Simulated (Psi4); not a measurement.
# CH2FNOSn (SMILES O=C=[N][SnH2][F]): wB97X-D/def2-TZVP (density fitting, core potential, sweep point 3)

What is the vertical electron affinity of CH2FNOSn at wB97X-D/def2-TZVP (density fitting, core potential, sweep point 3)? 

The calculation is run with Psi4 1.11.

4 further runs of the same task are left out: 4 set aside as unsound or not needed.

## (1) Starting point

The species is CH2FNOSn (7 atoms), meant as a singlet with charge 0. SMILES: `O=C=[N][SnH2][F]`. The coordinates come from a PBE0-D4/def2-TZVP relaxation. This is one conformer, not always the lowest.

Bond lengths: O1–C2 1.165 Å, C2–N3 1.203 Å, N3–Sn4 2.002 Å, Sn4–F5 1.915 Å, Sn4–H6 1.690 Å, Sn4–H7 1.694 Å. Angles: O1–C2–N3 176.3°, C2–N3–Sn4 138.7°, N3–Sn4–F5 104.6°, N3–Sn4–H6 107.3°, N3–Sn4–H7 109.3°, F5–Sn4–H6 107.1°, F5–Sn4–H7 106.4°, H6–Sn4–H7 120.9°.

## (2) The energy at wB97X-D/def2-TZVP (density fitting, core potential, sweep point 3)

input.dat reads:

```
memory 1600 MB

molecule mol {
  O     -0.221700    -2.869300    -0.931600
  C     -0.121500    -1.906800    -0.283800
  N     -0.020900    -0.958200     0.449400
  Sn     0.157400     1.031600     0.318500
  F     -0.877100     1.510000    -1.220100
  H     -0.618600     1.696100     1.665200
  H      1.763800     1.428500    -0.043200
  symmetry c1
}

set {
  basis def2-TZVP
  reference rks
  puream true
  scf_type df
  dft_radial_points 35
  dft_spherical_points 110
}

e_tot, wfn = energy('wb97x-d', return_wfn=True)
print_variables()
```

Launch:

```console
$ psi4 -n 1 input.dat output.dat
```

output.dat:

```text
[...]
    !!!  WARNING: ECP capability is in beta. Please check occupations closely.  !!!
[...]
  Running in c1 symmetry.
[...]
  Nuclear repulsion =  244.264027025863868
[...]
  Multiplicity = 1
[...]
  Nalpha       = 27
  Nbeta        = 27
[...]
    Number of basis functions: 186
[...]
 WARNING: Atomic UHF is not converging! Try casting from a smaller basis or call Rob at CCMST.
   -------------------------
[...]
   @DF-RKS iter   1:  -483.22281462770519   -1.86502e+00   5.23980e-03 DIIS/ADIIS
[...]
   @DF-RKS iter   9:  -483.55480057338463   -9.52752e-08   6.13027e-07 DIIS
[...]
    Orbital Energies [Eh]
    ---------------------
    Doubly Occupied:
       1A    -24.768490     2A    -19.294657     3A    -14.452680
       4A    -10.423587     5A     -5.262415     6A     -3.599103
       7A     -3.597745     8A     -3.595206     9A     -1.259261
      10A     -1.211677    11A     -1.173551    12A     -1.166707
      13A     -1.164736    14A     -1.163480    15A     -1.146392
      16A     -1.027754    17A     -0.683775    18A     -0.602577
      19A     -0.558707    20A     -0.558000    21A     -0.549135
      22A     -0.500893    23A     -0.499138    24A     -0.475692
      25A     -0.445286    26A     -0.396816    27A     -0.385758
[...]
  @DF-RKS Final Energy:  -483.55480057338463
   => Energetics <=
    Nuclear Repulsion Energy =            244.2640270258638679
    One-Electron Energy =               -1232.0864875895981640
    Two-Electron Energy =                 539.2665637879272253
    DFT Exchange-Correlation Energy =     -34.9970246081964760
    Empirical Dispersion Energy =          -0.0018791893811859
    VV10 Nonlocal Energy =                  0.0000000000000000
    Total Energy =                       -483.5548005733846821
[...]
 Multipole Moments:
 ------------------------------------------------------------------------------------
     Multipole            Electronic (a.u.)      Nuclear  (a.u.)        Total (a.u.)
 ------------------------------------------------------------------------------------
 L = 1.  Multiply by 2.5417464519 to convert [e a0] to [Debye]
 Dipole X            :         10.8311440          -10.1364925            0.6946514
 Dipole Y            :         45.0606518          -44.1110157            0.9496361
 Dipole Z            :         19.3700348          -18.3843947            0.9856400
 Magnitude           :                                                    1.5348732
[...]
```

Wall time 11 s (1 thread of Intel Xeon Platinum 8259CL at 2.50GHz (Skylake/Cascade Lake), shared host); peak memory 0.74 GiB.

## (3) The doublet anion, same level

ch2fnosn.dat reads:

```
memory 1600 MB

molecule geom {
  -1 2
  O     -0.221700    -2.869300    -0.931600
  C     -0.121500    -1.906800    -0.283800
  N     -0.020900    -0.958200     0.449400
  Sn     0.157400     1.031600     0.318500
  F     -0.877100     1.510000    -1.220100
  H     -0.618600     1.696100     1.665200
  H      1.763800     1.428500    -0.043200
  units angstrom
  symmetry c1
}

set {
  reference uks
  puream true
  scf_type df
  dft_radial_points 35
  dft_spherical_points 110
  maxiter 100
}

E, wfn = energy('wb97x-d/def2-TZVP', return_wfn=True)
```

Launch:

```console
$ psi4 -n 1 ch2fnosn.dat ch2fnosn.out
```

ch2fnosn.out:

```text
[...]
    !!!  WARNING: ECP capability is in beta. Please check occupations closely.  !!!
[...]
  Running in c1 symmetry.
[...]
  Nuclear repulsion =  244.264027025863868
[...]
  Multiplicity = 2
[...]
  Nalpha       = 28
  Nbeta        = 27
[...]
    Number of basis functions: 186
[...]
 WARNING: Atomic UHF is not converging! Try casting from a smaller basis or call Rob at CCMST.
   -------------------------
[...]
   @DF-UKS iter   1:  -483.03362047517533   -1.67582e+00   5.96922e-03 ADIIS/DIIS
[...]
   @DF-UKS iter  21:  -483.52520194860028   -2.74013e-07   5.15266e-07 DIIS
[...]
   @S^2 Observed:                7.515263307E-01
[...]
    Orbital Energies [Eh]
    ---------------------
    Alpha Occupied:
       1A    -24.548419     2A    -19.130854     3A    -14.279154
       4A    -10.247840     5A     -5.038382     6A     -3.375050
       7A     -3.373128     8A     -3.371326     9A     -1.052369
      10A     -1.045662    11A     -0.953631    12A     -0.944205
      13A     -0.941647    14A     -0.940085    15A     -0.926380
      16A     -0.850802    17A     -0.492818    18A     -0.444601
      19A     -0.397024    20A     -0.395677    21A     -0.357647
      22A     -0.300064    23A     -0.295971    24A     -0.271916
      25A     -0.247542    26A     -0.229097    27A     -0.213746
      28A      0.034912
    Alpha Virtual:
[...]
  @DF-UKS Final Energy:  -483.52520194860028
   => Energetics <=
    Nuclear Repulsion Energy =            244.2640270258638679
    One-Electron Energy =               -1242.6916813052075668
    Two-Electron Energy =                 550.0085104874081026
    DFT Exchange-Correlation Energy =     -35.1041789672835378
    Empirical Dispersion Energy =          -0.0018791893811859
    VV10 Nonlocal Energy =                  0.0000000000000000
    Total Energy =                       -483.5252019486002837
[...]
 Multipole Moments:
 ------------------------------------------------------------------------------------
     Multipole            Electronic (a.u.)      Nuclear  (a.u.)        Total (a.u.)
 ------------------------------------------------------------------------------------
 L = 1.  Multiply by 2.5417464519 to convert [e a0] to [Debye]
 Dipole X            :         10.4247206          -10.1364925            0.2882281
 Dipole Y            :         44.4082047          -44.1110157            0.2971891
 Dipole Z            :         18.8239008          -18.3843947            0.4395061
 Magnitude           :                                                    0.6037900
[...]
```

Run time: 21 s. Hardware: 1 thread of Intel Xeon Platinum 8259CL at 2.50GHz (Skylake/Cascade Lake), shared host; peak memory 0.74 GiB.

## (4) Results

Level: wB97X-D/def2-TZVP (density fitting, core potential, sweep point 3).

| quantity | value |
| --- | --- |
| singlet CH2FNOSn: total energy | -483.55480 Eh |
| singlet CH2FNOSn: dipole moment | 3.90 D |
| singlet CH2FNOSn: HOMO energy | -10.50 eV |
| singlet CH2FNOSn: LUMO energy | 0.64 eV |
| singlet CH2FNOSn: HOMO–LUMO gap | 11.14 eV |
| singlet CH2FNOSn: dispersion energy | -4.93 kJ/mol |
| doublet anion: total energy | -483.52520 Eh |
| doublet anion: HOMO energy (highest over α and β) | 0.95 eV |
| doublet anion: LUMO energy (lowest over α and β) | 5.58 eV |
| doublet anion: dispersion energy | -4.93 kJ/mol |
| doublet anion: ⟨S²⟩ | 0.752 |
| vertical electron affinity (to the doublet anion) | -0.805 eV |

In words: The anion lies 0.81 eV (18.6 kcal/mol) above the neutral: the electron isn't bound at this level, and such a value depends on the basis. Without diffuse functions anions come out too high. The HOMO (doublet anion) lies at positive energy, 0.95 eV; only total energies tell whether the electron is bound.
